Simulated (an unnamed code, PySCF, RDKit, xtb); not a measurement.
# GaBPH2F: from the formula to a structure, part 2 of 3

Task: start from the formula GaBPH2F, draw up candidate structures, narrow them down in stages, and characterise the one that lies lowest at 200 K.

xtb, the unnamed code and PySCF; isolated molecules.

**6. Relaxing the best candidates**

4 candidates are relaxed at B3LYP-D3(BJ)/def2-SVP (chosen among the lowest in one piece). The first, c783a:

input.yaml

```yaml
crystal:
  periodic: [false, false, false]
  atoms:
    - {symbol: B, position_ang: [-1.099895, 0.564046, -1.259132]}
    - {symbol: F, position_ang: [-1.109156, -0.645277, -2.005433]}
    - {symbol: Ga, position_ang: [1.273871, -0.588594, -2.036188]}
    - {symbol: P, position_ang: [0.153760, 0.696050, 0.044973]}
    - {symbol: H, position_ang: [-1.763038, 1.408646, -1.723182]}
    - {symbol: H, position_ang: [0.251662, -0.722787, 0.216108]}
basis:
  gaussian: {orbitals: def2-SVP}
hamiltonian: {xc: {name: B3LYP}, dispersion: d3bj}
scf: {lower_state_search: "off"}
relax: {f_tol: 0.003}
```

On the command line:

```bash
$ dft run input.yaml --threads 2 --pin off --max-ram 4350MiB --events-out events.jsonl --progress --plain --runs-dir runs
```

Standard output:

```text
Warning: RAYON_NUM_THREADS=2 ignored (pool sized by the plan → 2); use --threads N
The last accepted step is kept in runs//last_step.txt (removed where the run ends without a failure and the disk answers)
Functional definition: B3LYP
  name "B3LYP"
  parameter a0 = 0.2
  parameter ax = 0.72
  parameter ac = 0.81
  exchange = (1 - a0 - ax)*slater_x + ax*b88_x + a0*exact_x
  correlation = (1 - ac)*vwn_rpa_c + ac*lyp_c
these checks for a lower state are left out or cut short: stability, starts, cluster_reference, orbital_swaps, neighbouring_geometries, increment
919 factors; integrals over basis functions are off by at most 2.9e-4 eV
mean field evaluation 1: about -65080.7872 eV, gradient 3.3e1 eV
mean field evaluation 2: about -65077.0987 eV, gradient 5.3e1 eV
mean field evaluation 4: about -65083.3888 eV, gradient 2.9e0 eV
mean field evaluation 8: about -65083.4249 eV, gradient 7.0e-2 eV
mean field evaluation 16: about -65083.4249 eV, gradient 5.3e-6 eV
mean field -65083.42487932 eV, -2391.7717491851 hartree, gradient 5.5e-6 eV, S^2 0.000000; 0 other end points of the search recorded, 0 dependent functions left out
the calculation of the forces begins
reference -65083.42510252 eV, -2391.7717573878 hartree; 31, 31 occupied and 57, 57 virtual orbitals, 919 factors
relax step   1: F+E_penalty+E_count = -65083.72200489 eV  Δ(F+E_penalty+E_count) = +0.000e0 eV  max|allowed force component| = 1.316e0 eV/Å  Δτ_max = 0.0000 Å  (15 SCF iters, accepted)
these checks for a lower state are left out or cut short: stability, starts, cluster_reference, orbital_swaps, neighbouring_geometries, increment
919 factors; integrals over basis functions are off by at most 3.0e-4 eV
mean field -65083.42594571 eV, -2391.7717883742 hartree, gradient 1.2e-6 eV, S^2 0.000000; 0 other end points of the search recorded, 0 dependent functions left out
the calculation of the forces begins
reference -65083.42616786 eV, -2391.7717965382 hartree; 31, 31 occupied and 57, 57 virtual orbitals, 919 factors
relax step   2: F+E_penalty+E_count = -65083.71724106 eV  Δ(F+E_penalty+E_count) = +4.764e-3 eV  max|allowed force component| = 1.335e0 eV/Å  Δτ_max = 0.1068 Å  (20 SCF iters, rejected (line search))
these checks for a lower state are left out or cut short: stability, starts, cluster_reference, orbital_swaps, neighbouring_geometries, increment
919 factors; integrals over basis functions are off by at most 3.0e-4 eV
mean field evaluation 32: about -65083.4888 eV, gradient 2.2e-6 eV
mean field -65083.48880821 eV, -2391.7740985284 hartree, gradient 2.2e-6 eV, S^2 0.000000; 0 other end points of the search recorded, 0 dependent functions left out
the calculation of the forces begins
reference -65083.48903098 eV, -2391.7741067151 hartree; 31, 31 occupied and 57, 57 virtual orbitals, 919 factors
relax step   3: F+E_penalty+E_count = -65083.78549494 eV  Δ(F+E_penalty+E_count) = -6.349e-2 eV  max|allowed force component| = 1.018e0 eV/Å  Δτ_max = 0.0531 Å  (20 SCF iters, accepted)
[... from here on, the SCF cycles and remarks between the steps are left out ...]
relax step   4: F+E_penalty+E_count = -65083.81558480 eV  Δ(F+E_penalty+E_count) = -3.009e-2 eV  max|allowed force component| = 8.997e-1 eV/Å  Δτ_max = 0.0517 Å  (21 SCF iters, accepted)
relax step   5: F+E_penalty+E_count = -65083.88453991 eV  Δ(F+E_penalty+E_count) = -6.896e-2 eV  max|allowed force component| = 6.708e-1 eV/Å  Δτ_max = 0.1274 Å  (20 SCF iters, accepted)
relax step   6: F+E_penalty+E_count = -65083.92889381 eV  Δ(F+E_penalty+E_count) = -4.435e-2 eV  max|allowed force component| = 1.554e-1 eV/Å  Δτ_max = 0.1482 Å  (19 SCF iters, accepted)
relax step   7: F+E_penalty+E_count = -65083.94916471 eV  Δ(F+E_penalty+E_count) = -2.027e-2 eV  max|allowed force component| = 1.639e-1 eV/Å  Δτ_max = 0.1163 Å  (19 SCF iters, accepted)
relax step   8: F+E_penalty+E_count = -65083.98781459 eV  Δ(F+E_penalty+E_count) = -3.865e-2 eV  max|allowed force component| = 3.540e-1 eV/Å  Δτ_max = 0.1978 Å  (19 SCF iters, accepted)
relax step   9: F+E_penalty+E_count = -65084.00672531 eV  Δ(F+E_penalty+E_count) = -1.891e-2 eV  max|allowed force component| = 9.063e-1 eV/Å  Δτ_max = 0.1972 Å  (19 SCF iters, accepted)
relax step  10: F+E_penalty+E_count = -65084.03578228 eV  Δ(F+E_penalty+E_count) = -2.906e-2 eV  max|allowed force component| = 4.486e-1 eV/Å  Δτ_max = 0.1023 Å  (20 SCF iters, accepted)
relax step  11: F+E_penalty+E_count = -65084.05366839 eV  Δ(F+E_penalty+E_count) = -1.789e-2 eV  max|allowed force component| = 3.758e-1 eV/Å  Δτ_max = 0.1495 Å  (19 SCF iters, accepted)
relax step  12: F+E_penalty+E_count = -65084.05224936 eV  Δ(F+E_penalty+E_count) = +1.419e-3 eV  max|allowed force component| = 2.141e-1 eV/Å  Δτ_max = 0.0915 Å  (20 SCF iters, rejected (line search))
relax step  13: F+E_penalty+E_count = -65084.06134772 eV  Δ(F+E_penalty+E_count) = -7.679e-3 eV  max|allowed force component| = 1.591e-1 eV/Å  Δτ_max = 0.0446 Å  (20 SCF iters, accepted)
relax step  14: F+E_penalty+E_count = -65084.05177155 eV  Δ(F+E_penalty+E_count) = +9.576e-3 eV  max|allowed force component| = 4.532e-1 eV/Å  Δτ_max = 0.0967 Å  (20 SCF iters, rejected (line search))
relax step  15: F+E_penalty+E_count = -65084.06580647 eV  Δ(F+E_penalty+E_count) = -4.459e-3 eV  max|allowed force component| = 6.696e-2 eV/Å  Δτ_max = 0.0469 Å  (19 SCF iters, accepted)
relax step  16: F+E_penalty+E_count = -65084.06695511 eV  Δ(F+E_penalty+E_count) = -1.149e-3 eV  max|allowed force component| = 7.454e-2 eV/Å  Δτ_max = 0.0493 Å  (20 SCF iters, accepted)
relax step  17: F+E_penalty+E_count = -65084.06717857 eV  Δ(F+E_penalty+E_count) = -2.235e-4 eV  max|allowed force component| = 5.246e-2 eV/Å  Δτ_max = 0.0094 Å  (15 SCF iters, accepted)
relax step  18: F+E_penalty+E_count = -65084.06738107 eV  Δ(F+E_penalty+E_count) = -2.025e-4 eV  max|allowed force component| = 1.936e-2 eV/Å  Δτ_max = 0.0146 Å  (21 SCF iters, accepted)
relax step  19: F+E_penalty+E_count = -65084.06739901 eV  Δ(F+E_penalty+E_count) = -1.794e-5 eV  max|allowed force component| = 9.698e-3 eV/Å  Δτ_max = 0.0018 Å  (13 SCF iters, accepted)
relax step  20: F+E_penalty+E_count = -65084.06740887 eV  Δ(F+E_penalty+E_count) = -9.853e-6 eV  max|allowed force component| = 4.995e-3 eV/Å  Δτ_max = 0.0033 Å  (14 SCF iters, accepted)
relax step  21: F+E_penalty+E_count = -65084.06740633 eV  Δ(F+E_penalty+E_count) = +2.541e-6 eV  max|allowed force component| = 5.881e-3 eV/Å  Δτ_max = 0.0019 Å  (13 SCF iters, rejected (line search))
these checks for a lower state are left out or cut short: stability, starts, cluster_reference, orbital_swaps, neighbouring_geometries, increment
919 factors; integrals over basis functions are off by at most 3.6e-4 eV
mean field evaluation 160: about -65083.7767 eV, gradient 2.4e-6 eV
mean field -65083.77671735 eV, -2391.7846789943 hartree, gradient 2.4e-6 eV, S^2 0.000000; 0 other end points of the search recorded, 0 dependent functions left out
the calculation of the forces begins
reference -65083.77694490 eV, -2391.7846873565 hartree; 31, 31 occupied and 57, 57 virtual orbitals, 919 factors
relax step  22: F+E_penalty+E_count = -65084.06741165 eV  Δ(F+E_penalty+E_count) = -2.784e-6 eV  max|allowed force component| = 7.859e-4 eV/Å  Δτ_max = 0.0009 Å  (13 SCF iters, accepted)
Total energy: -65084.06763920 eV, -2391.7953701750 hartree
Atom 0 at    -1.235871     0.420921    -1.371302 Å, force     0.000032     0.000786    -0.000413 eV/Å
Atom 1 at    -2.152417    -0.546240    -1.431186 Å, force     0.000095    -0.000224     0.000133 eV/Å
Atom 2 at     2.057763     0.116301    -1.874190 Å, force    -0.000033    -0.000051    -0.000044 eV/Å
Atom 3 at     0.247712     0.349952    -0.211015 Å, force     0.000065    -0.000279     0.000419 eV/Å
Atom 4 at    -1.409223     1.390585    -2.077728 Å, force    -0.000000    -0.000530     0.000236 eV/Å
Atom 5 at     0.199240    -1.019434     0.202568 Å, force    -0.000159     0.000299    -0.000332 eV/Å
Dipole moment:     0.478877    -0.037140    -0.181087 e Å
Checks for a lower state left out: stability, starts, cluster_reference, orbital_swaps, neighbouring_geometries, increment
```

It took 20 s on 2 threads of Intel Xeon 6975P-C (Granite Rapids), shared host.

Energy change by step (eV): 0.0000, 0.0048, -0.0635, -0.0936, -0.1625, -0.2069, -0.2272, -0.2658, -0.2847, -0.3138, -0.3317, -0.3302, -0.3393, -0.3298, -0.3438, -0.3449, -0.3452, -0.3454, -0.3454, -0.3454, -0.3454, -0.3454.

After the run. Bond lengths: B1–F2 1.334 Å, B1–P4 1.885 Å, Ga3–P4 2.469 Å, B1–H5 1.212 Å, P4–H6 1.431 Å. Angles: F2–B1–P4 122.8°, B1–P4–Ga3 99.6°, F2–B1–H5 117.1°, P4–B1–H5 120.1°, B1–P4–H6 100.8°, Ga3–P4–H6 97.4°.

**7. Ranking at B3LYP-D3(BJ)/def2-SVP**

| label | spin | r2SCAN-D4/def2-SVP (kcal/mol) | B3LYP-D3(BJ)/def2-SVP, relaxed (kcal/mol) | time | note |
| --- | --- | --- | --- | --- | --- |
| c254 | singlet | 2.1 | 0.0 | 17 s |  |
| c783a | singlet | 0.0 | 0.4 | 20 s |  |
| c670a | singlet | 12.5 | 14.5 | 16 s | rearranged to [F][BH]1[P][GaH]1 ‡ |
| c689a | singlet | 20.0 | 31.7 | 12 s |  |

‡ marks the bonded skeleton alone, with all bonds drawn single: no Lewis structure was assigned that passes a check against the bond lengths.

c254: Bond lengths: B1–F2 1.341 Å, B1–P4 1.886 Å, Ga3–P4 2.472 Å, P4–H5 1.428 Å, B1–H6 1.209 Å. Angles: F2–B1–P4 118.5°, B1–P4–Ga3 96.2°, F2–B1–H6 117.1°, P4–B1–H6 124.4°, B1–P4–H5 99.2°, Ga3–P4–H5 101.1°.

c783a: Bond lengths: B1–F2 1.334 Å, B1–P4 1.885 Å, Ga3–P4 2.469 Å, B1–H5 1.212 Å, P4–H6 1.431 Å. Angles: F2–B1–P4 122.8°, B1–P4–Ga3 99.6°, F2–B1–H5 117.1°, P4–B1–H5 120.1°, B1–P4–H6 100.8°, Ga3–P4–H6 97.4°.

c670a: Bond lengths: B1–F2 1.337 Å, B1–P4 1.874 Å, Ga3–P4 2.175 Å, B1–H5 1.259 Å, Ga3–H6 1.556 Å. Angles: F2–B1–P4 126.0°, B1–P4–Ga3 70.7°, F2–B1–H5 111.2°, P4–B1–H5 122.8°, P4–Ga3–H6 178.2°.

c689a: Bond lengths: F2–Ga3 1.773 Å, B1–P4 1.718 Å, Ga3–P4 2.329 Å, B1–H5 1.189 Å, Ga3–H6 1.560 Å. Angles: F2–Ga3–P4 121.3°, B1–P4–Ga3 77.6°, F2–Ga3–H6 115.2°, P4–Ga3–H6 123.5°, P4–B1–H5 175.9°.

**8. Are they minima? Harmonic frequencies**

The lowest few in one piece go on as finalists (c689a drops out). Harmonic vibrations at B3LYP-D3(BJ)/def2-SVP test each finalist and give the zero-point energy and the thermal terms. The first, c254:

input.yaml

```yaml
basis:
  gaussian:
    orbitals: def2-SVP
crystal:
  periodic: [false, false, false]
  atoms:
    - {symbol: B, position_ang: [-0.487527, -0.229292, -0.202331]}
    - {symbol: F, position_ang: [0.290966, -1.177061, 0.339080]}
    - {symbol: Ga, position_ang: [1.999100, 1.886397, -0.129509]}
    - {symbol: P, position_ang: [-0.370214, 1.526271, 0.475971]}
    - {symbol: H, position_ang: [-1.031910, 2.223504, -0.579929]}
    - {symbol: H, position_ang: [-1.240085, -0.572779, -1.083663]}
hamiltonian:
  xc: {name: B3LYP}
  dispersion: d3bj
phonons: {}
scf:
  lower_state_search: "off"
```

On the command line:

```bash
$ dft run input.yaml --threads 2 --pin off --max-ram 4350MiB --events-out events.jsonl --progress --plain --runs-dir runs
```

Standard output (excerpt; [...] marks lines left out):

```text
Warning: RAYON_NUM_THREADS=2 ignored (pool sized by the plan → 2); use --threads N
Functional definition: B3LYP
  name "B3LYP"
[...]
916 factors; integrals over basis functions are off by at most 2.7e-4 eV
[...]
mean field -65083.78996091 eV, -2391.7851656862 hartree, gradient 6.4e-6 eV, S^2 0.000000; 0 other end points of the search recorded, 0 dependent functions left out
[...]
Atom 4 at    -1.031910     2.223504    -0.579929 Å, force     0.001079     0.000340     0.001553 eV/Å
Atom 5 at    -1.240085    -0.572779    -1.083663 Å, force    -0.002032     0.001392    -0.002277 eV/Å
Dipole moment:     0.284024     0.318026    -0.192080 e Å
Vibrations: 42.03 136.13 273.38 318.71 485.34 657.32 784.98 822.31 1089.63 1255.36 2378.48 2603.50 cm⁻¹, zero-point energy 0.672439 eV
Checks for a lower state left out: stability, starts, cluster_reference, orbital_swaps, neighbouring_geometries, increment
```

It took 26 s on 2 threads of Intel Xeon 6975P-C (Granite Rapids), shared host.

**9. Zero-point energy and free-energy terms**

At 200 K and 1 atm, ideal gas, rigid rotor and harmonic oscillator:

| label | SMILES | spin | point group | lowest mode (cm⁻¹) | zero-point (kcal/mol) | G − E (kcal/mol) |
| --- | --- | --- | --- | --- | --- | --- |
| c254 | FB[P@H][Ga] | singlet | C1 | 42 | 15.5 | 3.0 |
| c783a | FB[P@H][Ga] | singlet | C1 | 53 | 15.5 | 3.0 |
| c670a | [F][BH]1[P][GaH]1 ‡ | singlet | Cs | 140 | 14.8 | 3.1 |

Chiral structures get −RT ln 2 for their mirror image.

‡ marks the bonded skeleton alone, with all bonds drawn single: no Lewis structure was assigned that passes a check against the bond lengths.

**10. Last filter: a higher level**

Each finalist gets a single point at CCSD(T)/def2-TZVP.

c254, CCSD(T)/def2-TZVP:

input.yaml

```yaml
crystal:
  periodic: [false, false, false]
  atoms:
    - symbol: B
      position_ang: [-0.487527, -0.229292, -0.202331]
    - symbol: F
      position_ang: [0.290966, -1.177061, 0.339080]
    - symbol: Ga
      position_ang: [1.999100, 1.886397, -0.129509]
    - symbol: P
      position_ang: [-0.370214, 1.526271, 0.475971]
    - symbol: H
      position_ang: [-1.031910, 2.223504, -0.579929]
    - symbol: H
      position_ang: [-1.240085, -0.572779, -1.083663]
basis:
  gaussian: {orbitals: def2-TZVP}
total_charge: 0
correlation: {method: ccsd_t, frozen_orbitals: {Ga: 9, P: 5, B: 1, H: 0, F: 1}}
```

On the command line:

```bash
$ dft run input.yaml --threads 2 --pin off --max-ram 4350MiB --events-out events.jsonl --progress --plain --runs-dir runs
```

Standard output (excerpt; [...] marks lines left out):

```text
Warning: RAYON_NUM_THREADS=2 ignored (pool sized by the plan → 2); use --threads N
Functional definition: HF
  name "HF"
[...]
1050 factors; integrals over basis functions are off by at most 8.1e-4 eV
[...]
mean field -65018.91267124 eV, -2389.4009692662 hartree, gradient 2.8e-6 eV, S^2 0.000000; 0 other end points of the search recorded, 0 dependent functions left out
16 core orbitals not correlated: weight in the atoms' cores, before any rotation towards them, 1.000 or more for the frozen orbitals, at most 0.000 for the correlated occupied ones
reference -65018.91267124 eV, -2389.4009692662 hartree; 15, 15 occupied and 128, 128 virtual orbitals, 1050 factors
second order -18.71983187 eV of doubles, -0.00000000 eV of singles
cycle   1  -18.73898624 eV  change   -1.9e-2 eV  update   1.2e-1
[...]
cycle  11  -19.44318026 eV  change    1.8e-5 eV  update   2.2e-5
perturbative correction -0.81105867 eV, -0.0298058565 hartree
Total energy: -65039.16691017 eV, -2390.1452988181 hartree
```

It took 14 s on 2 threads of Intel Xeon 6975P-C (Granite Rapids), shared host; peak memory 1.2 GiB.

**11. c783a at CCSD(T)/def2-TZVP**

input.yaml

```yaml
crystal:
  periodic: [false, false, false]
  atoms:
    - {symbol: B, position_ang: [-1.235871, 0.420921, -1.371302]}
    - {symbol: F, position_ang: [-2.152417, -0.546240, -1.431186]}
    - {symbol: Ga, position_ang: [2.057763, 0.116301, -1.874190]}
    - {symbol: P, position_ang: [0.247712, 0.349952, -0.211015]}
    - {symbol: H, position_ang: [-1.409223, 1.390585, -2.077728]}
    - {symbol: H, position_ang: [0.199240, -1.019434, 0.202568]}
basis:
  gaussian:
    orbitals: def2-TZVP
correlation:
  method: ccsd_t
  frozen_orbitals: {Ga: 9, P: 5, B: 1, H: 0, F: 1}
```

On the command line:

```bash
$ dft run input.yaml --threads 2 --pin off --max-ram 4350MiB --events-out events.jsonl --progress --plain --runs-dir runs
```

Standard output (excerpt; [...] marks lines left out):

```text
Warning: RAYON_NUM_THREADS=2 ignored (pool sized by the plan → 2); use --threads N
Functional definition: HF
  name "HF"
[...]
1050 factors; integrals over basis functions are off by at most 1.2e-3 eV
[...]
mean field -65018.88827818 eV, -2389.4000728376 hartree, gradient 2.9e-6 eV, S^2 0.000000; 0 other end points of the search recorded, 0 dependent functions left out
16 core orbitals not correlated: weight in the atoms' cores, before any rotation towards them, 1.000 or more for the frozen orbitals, at most 0.000 for the correlated occupied ones
reference -65018.88827818 eV, -2389.4000728376 hartree; 15, 15 occupied and 128, 128 virtual orbitals, 1050 factors
second order -18.71706318 eV of doubles, -0.00000000 eV of singles
cycle   1  -18.73693704 eV  change   -2.0e-2 eV  update   1.2e-1
[...]
cycle  12  -19.44239361 eV  change   -2.1e-5 eV  update   1.4e-5
perturbative correction -0.81165768 eV, -0.0298278698 hartree
Total energy: -65039.14232947 eV, -2390.1443954938 hartree
```

Wall time 14 s (2 threads of Intel Xeon 6975P-C (Granite Rapids), shared host); peak memory 1.2 GiB.

**12. Putting it together**

Energies in kcal/mol from c254; G adds the thermal terms to the CCSD(T)/def2-TZVP energy.

| label | SMILES | spin | B3LYP-D3(BJ)/def2-SVP | HF/def2-TZVP | MP2/def2-TZVP | CCSD(T)/def2-TZVP | G | share at equilibrium | T1 |
| --- | --- | --- | --- | --- | --- | --- | --- | --- | --- |
| c254 | FB[P@H][Ga] | singlet | 0.0 | 0.0 | 0.0 | 0.0 | 0.0 | 80.2 % | 0.016 |
| c783a | FB[P@H][Ga] | singlet | 0.4 | 0.6 | 0.6 | 0.6 | 0.6 | 19.8 % | 0.016 |
| c670a | [F][BH]1[P][GaH]1 ‡ | singlet | 14.5 | 18.6 | 3.5 | 7.4 | 7.5 | < 0.1 % | 0.016 |

‡ marks the bonded skeleton alone, with all bonds drawn single: no Lewis structure was assigned that passes a check against the bond lengths.

Lowest found: c254, `FB[P@H][Ga]`, a singlet of point group C1. Bond lengths: B1–F2 1.341 Å, B1–P4 1.886 Å, Ga3–P4 2.472 Å, P4–H5 1.428 Å, B1–H6 1.209 Å. Angles: F2–B1–P4 118.5°, B1–P4–Ga3 96.2°, F2–B1–H6 117.1°, P4–B1–H6 124.4°, B1–P4–H5 99.2°, Ga3–P4–H5 101.1°.

```xyz
6

B    -0.4875   -0.2293   -0.2023
F     0.2910   -1.1771    0.3391
Ga    1.9991    1.8864   -0.1295
P    -0.3702    1.5263    0.4760
H    -1.0319    2.2235   -0.5799
H    -1.2401   -0.5728   -1.0837
```

**13. Density, orbitals and dipole (PBE0/def2-TZVPD)**

input.yaml

```yaml
crystal:
  periodic: [false, false, false]
  atoms:
    - symbol: B
      position_ang: [-0.487527, -0.229292, -0.202331]
    - symbol: F
      position_ang: [0.290966, -1.177061, 0.339080]
    - symbol: Ga
      position_ang: [1.999100, 1.886397, -0.129509]
    - symbol: P
      position_ang: [-0.370214, 1.526271, 0.475971]
    - symbol: H
      position_ang: [-1.031910, 2.223504, -0.579929]
    - symbol: H
      position_ang: [-1.240085, -0.572779, -1.083663]
basis:
  gaussian:
    orbitals: def2-TZVPD
hamiltonian:
  xc: pbe0
output: {forces: true, orbitals: {seedname: orbitals}}
```

On the command line:

```bash
$ dft run input.yaml --threads 2 --pin off --max-ram 4350MiB --events-out events.jsonl --progress --plain --runs-dir runs
```

Standard output (excerpt; [...] marks lines left out):

```text
Warning: RAYON_NUM_THREADS=2 ignored (pool sized by the plan → 2); use --threads N
Functional definition: PBE0
  name "PBE0"
[...]
1180 factors; their error is unknown
[...]
mean field -65081.76555718 eV, -2391.7107702213 hartree, gradient 3.8e-5 eV, S^2 0.000000; 0 other end points of the search recorded, 0 dependent functions left out
[...]
reference -65081.76559472 eV, -2391.7107716008 hartree; 31, 31 occupied and 161, 161 virtual orbitals, 1180 factors
[...]
Atom 1 at     0.290966    -1.177061     0.339080 Å, force    -0.070246     0.064128    -0.023591 eV/Å
Atom 2 at     1.999100     1.886397    -0.129509 Å, force    -0.156471    -0.011348     0.028288 eV/Å
Atom 3 at    -0.370214     1.526271     0.475971 Å, force     0.076975    -0.030912    -0.154320 eV/Å
Atom 4 at    -1.031910     2.223504    -0.579929 Å, force     0.086448    -0.116593     0.102213 eV/Å
Atom 5 at    -1.240085    -0.572779    -1.083663 Å, force     0.136098     0.060580     0.170132 eV/Å
Dipole moment:     0.305207     0.343823    -0.190471 e Å
```

Run time: 3.3 s. Hardware: 2 threads of Intel Xeon 6975P-C (Granite Rapids), shared host.

(Part 2 of 3 ends here.)
